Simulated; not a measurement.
# CH6Si2Te: rigid scan of one bond length from a Python script

How does the energy of CH6Si2Te change as one bond is stretched? Wanted for CH6Si2Te: a rigid scan of one bond length. SMILES: [SiH3]C1[SiH2][Te]1.

Computed with the Python package of the program. Level of theory: PBE+D4/def2-SVP.

## (1) The structure

Bond lengths: Si1–C2 1.820 Å, C2–Si3 1.803 Å, C2–Te4 2.078 Å, Si3–Te4 2.442 Å, Si1–H5 1.535 Å, Si1–H6 1.461 Å, Si1–H7 1.488 Å, C2–H8 1.137 Å, Si3–H9 1.527 Å, Si3–H10 1.482 Å. Angles (14 of 19 angles, heavy atoms first): Si1–C2–Si3 111.2°, Si1–C2–Te4 114.0°, Si3–C2–Te4 77.7°, C2–Si3–Te4 56.2°, C2–Te4–Si3 46.1°, Si1–C2–H8 117.4°, Si3–C2–H8 113.8°, Te4–C2–H8 116.4°, C2–Si1–H5 108.2°, C2–Si1–H6 113.4°, C2–Si1–H7 111.5°, C2–Si3–H9 116.0°, C2–Si3–H10 115.3°, Te4–Si3–H9 115.9°.

No structure file is read: the coordinates are typed or built in the script.

## (2) The script

ch6si2te.py reads:

```python
import dft as az
import numpy as np

BASIS = 'def2-SVP'
FUNCTIONAL = 'pbe'
VDW = 'd4'

GEOMETRY = '''
Si   -0.72000    1.18280    0.17980
C     0.02520   -0.19070   -0.75410
Si    1.02750   -1.23880    0.31650
Te   -1.07950   -1.94960   -0.69360
H    -1.84160    1.79100   -0.67410
H    -1.33270    0.76320    1.43750
H     0.26840    2.26280    0.44470
H     0.52220    0.05970   -1.74510
H     0.97740   -0.91370    1.80800
H     2.23610   -1.81790   -0.31660
'''

ch6si2te = az.Crystal.molecule()
for line in GEOMETRY.strip().splitlines():
    symbol, *xyz = line.split()
    ch6si2te = ch6si2te.atom(symbol, [float(v) for v in xyz])

symbols = [site.symbol for site in ch6si2te.cartesian_sites]
start = np.array([site.position_ang for site in ch6si2te.cartesian_sites])
axis = (start[7] - start[1]) / np.linalg.norm(start[7] - start[1])
moving = [7]
lengths, energies = [1.0, 1.046, 1.091, 1.137, 1.182, 1.227, 1.273, 1.341], []
for length in lengths:
    xyz = start.copy()
    xyz[moving] += (length - np.linalg.norm(start[7] - start[1])) * axis
    point = az.Crystal.molecule()
    for symbol, xyz in zip(symbols, xyz):
        point = point.atom(symbol, xyz.tolist())
    job = point.calculation().basis(gaussian=BASIS).functional(FUNCTIONAL, dispersion=VDW)
    rep = job.run().report
    energies.append(rep['free_energy_ev'])
    print(f'r = {length:6.3f} A  E = {energies[-1]:.5f} eV  <S^2> = {abs(rep["mean_field"]["state"]["spin_squared"]):.3f}')

fit = np.polynomial.Polynomial.fit(lengths, np.array(energies) - min(energies), 4).convert()
roots = [r.real for r in fit.deriv().roots() if abs(r.imag) < 1e-9 and fit.deriv(2)(r.real) > 0]
r_e = min(roots, key=lambda r: abs(r - lengths[int(np.argmin(energies))]))
print(f'minimum of the fit at {r_e:.4f} A, force constant {fit.deriv(2)(r_e):.2f} eV/A^2')
```

## (3) The calls as engine input

The engine receives this input (first run):

```yaml
crystal:
  periodic: [false, false, false]
  atoms:
    - { symbol: Si, position_ang: [-0.72, 1.1828, 0.1798] }
    - { symbol: C, position_ang: [0.0252, -0.1907, -0.7541] }
    - { symbol: Si, position_ang: [1.0275, -1.2388, 0.3165] }
    - { symbol: Te, position_ang: [-1.0795, -1.9496, -0.6936] }
    - { symbol: H, position_ang: [-1.8416, 1.791, -0.6741] }
    - { symbol: H, position_ang: [-1.3327, 0.7632, 1.4375] }
    - { symbol: H, position_ang: [0.2684, 2.2628, 0.4447] }
    - { symbol: H, position_ang: [0.4624807937786483, 0.029612094088880367, -1.6260220656632607] }
    - { symbol: H, position_ang: [0.9774, -0.9137, 1.808] }
    - { symbol: H, position_ang: [2.2361, -1.8179, -0.3166] }
basis:
  gaussian:
    orbitals: def2-SVP
hamiltonian:
  xc: pbe
  dispersion: d4
```

## (4) Running it

Started as:

```console
$ python ch6si2te.py
```

The log of the run:

```text
r =  1.000 A  E = -24166.62421 eV  <S^2> = 0.000
r =  1.046 A  E = -24166.78326 eV  <S^2> = 0.000
r =  1.091 A  E = -24166.84535 eV  <S^2> = 0.000
r =  1.137 A  E = -24166.83535 eV  <S^2> = 0.000
r =  1.182 A  E = -24166.77085 eV  <S^2> = 0.000
r =  1.227 A  E = -24166.66583 eV  <S^2> = 0.000
r =  1.273 A  E = -24166.52807 eV  <S^2> = 0.000
r =  1.341 A  E = -24166.28824 eV  <S^2> = 0.000
minimum of the fit at 1.1066 A, force constant 32.22 eV/A^2
```

Wall time 23 s (1 thread of Arm Neoverse V2, shared host); peak memory 0.22 GiB.

## (5) Inputs of later runs

The engine's inputs for some of the other runs:

Run 2, against run 1:

```diff
@@ -11 +11 @@
-    - { symbol: H, position_ang: [0.4624807937786483, 0.029612094088880367, -1.6260220656632607] }
+    - { symbol: H, position_ang: [0.4825957102924662, 0.03974645041696888, -1.6661304806837707] }
```

Run 3, against run 1:

```diff
@@ -11 +11 @@
-    - { symbol: H, position_ang: [0.4624807937786483, 0.029612094088880367, -1.6260220656632607] }
+    - { symbol: H, position_ang: [0.5022733460125053, 0.04966049465096847, -1.7053669736386174] }
```

Run 6, against run 1:

```diff
@@ -11 +11 @@
-    - { symbol: H, position_ang: [0.4624807937786483, 0.029612094088880367, -1.6260220656632607] }
+    - { symbol: H, position_ang: [0.5617435339664015, 0.07962293944705623, -1.823948374568821] }
```

## (6) The runs side by side

The 8 runs, in the order started:

| run | distance (Å) | energy from run 3 (eV) | SCF cycles | CPU time (s) |
| --- | --- | --- | --- | --- |
| 1 | 1.00 | 0.2211 | 16 | 2.7 |
| 2 | 1.05 | 0.0621 | 16 | 2.6 |
| 3 | 1.09 | 0.0000 | 16 | 2.8 |
| 4 | 1.14 | 0.0100 | 16 | 2.7 |
| 5 | 1.18 | 0.0745 | 18 | 3 |
| 6 | 1.23 | 0.1795 | 18 | 3 |
| 7 | 1.27 | 0.3173 | 18 | 3 |
| 8 | 1.34 | 0.5571 | 18 | 3 |

## (7) Outcome

| quantity | value |
| --- | --- |
| bond length at the fit's minimum | 1.1066 Å |
| runs compared | 8 |
| range of energy | 0.557 eV |
| lowest point, distance (Å) | 1.09 |

The lowest point, at 1.09, lies inside the range. The ends stand 0.221 and 0.557 eV above it. Total energies depend on the basis set; only differences at equal settings carry meaning. The rest of the molecule is held rigid at a force-field or estimated start geometry, and the basis set is modest; single-reference methods fail as a bond breaks. def2 sets replace the cores of elements past krypton by effective core potentials.
